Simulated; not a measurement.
# Cd3Si: the cost of one run

Program: an electronic-structure code. Level of theory: DFT PBEsol, scalar-relativistic, plane waves, PAW. These are calculated values, not measurements.

2 further runs of the same task are left out: 2 set aside as unsound or not needed.

**1. Starting point**

The structure is cubic, space group Pm-3m (No. 221). The conventional cell has a = 3.461 Å, b = 3.461 Å, c = 3.461 Å, α = 90.00°, β = 90.00°, γ = 90.00°. Si (site symmetry m-3m) has 12 Ni at 2.45 Å as nearest neighbours. Ni (site symmetry 4/mmm) is surrounded by 4 Si at 2.45 Å and 8 Ni at 2.45 Å.

Coordinates:

```cif
data_structure
_symmetry_space_group_name_H-M 'Pm-3m'
_symmetry_Int_Tables_number 221
_cell_length_a 3.4612
_cell_length_b 3.4612
_cell_length_c 3.4612
_cell_angle_alpha 90.000
_cell_angle_beta 90.000
_cell_angle_gamma 90.000
_cell_volume 41.47
loop_
_atom_site_label
_atom_site_type_symbol
_atom_site_symmetry_multiplicity
_atom_site_Wyckoff_symbol
_atom_site_fract_x
_atom_site_fract_y
_atom_site_fract_z
_atom_site_occupancy
Si1 Si 1 a 0.00000 0.00000 0.00000 1
Ni1 Ni 3 c 0.00000 0.50000 0.50000 1
```

This cell was relaxed beforehand with the same method: volume 10.37 Å³/atom, gap on the mesh none (metal).

**2. The substitution Ni → Cd**

The start of Cd3Si: fractional positions of relaxed SiNi3, cell scaled by 1.082, a guess from tabulated radii.

**3. A first look at the start (Cd3Si)**

input.yaml

```yaml
crystal:
  lattice:
    - [3.7434011576, 0.0, 0.0]
    - [0.0, 3.7434011576, 0.0]
    - [0.0, 0.0, 3.7434011576]
  atoms:
    - { symbol: Si, position: [0.0, 0.0, 0.0] }
    - { symbol: Cd, position: [0.0, 0.5, 0.5] }
    - { symbol: Cd, position: [0.5, 0.0, 0.5] }
    - { symbol: Cd, position: [0.5, 0.5, 0.0] }
basis:
  ecutwfc: 420
kpoints:
  mp_grid: { grid: [6, 6, 6] }
hamiltonian:
  xc: pbesol
scf:
  occupations: { method: gaussian, width: 0.1 }
output:
  forces: true
  stress: true
  eigenvalues: true
```

Run with:

```
$ dft run input.yaml --threads 1 --pin off --max-ram 2560MiB --backend cpu --events-out ev --progress --plain --runs-dir out
```

What time and memory should one allow on 1 thread of AMD EPYC 7R43 (Zen 3), shared host?

About 2.7 s, with a peak of 0.37 GiB.
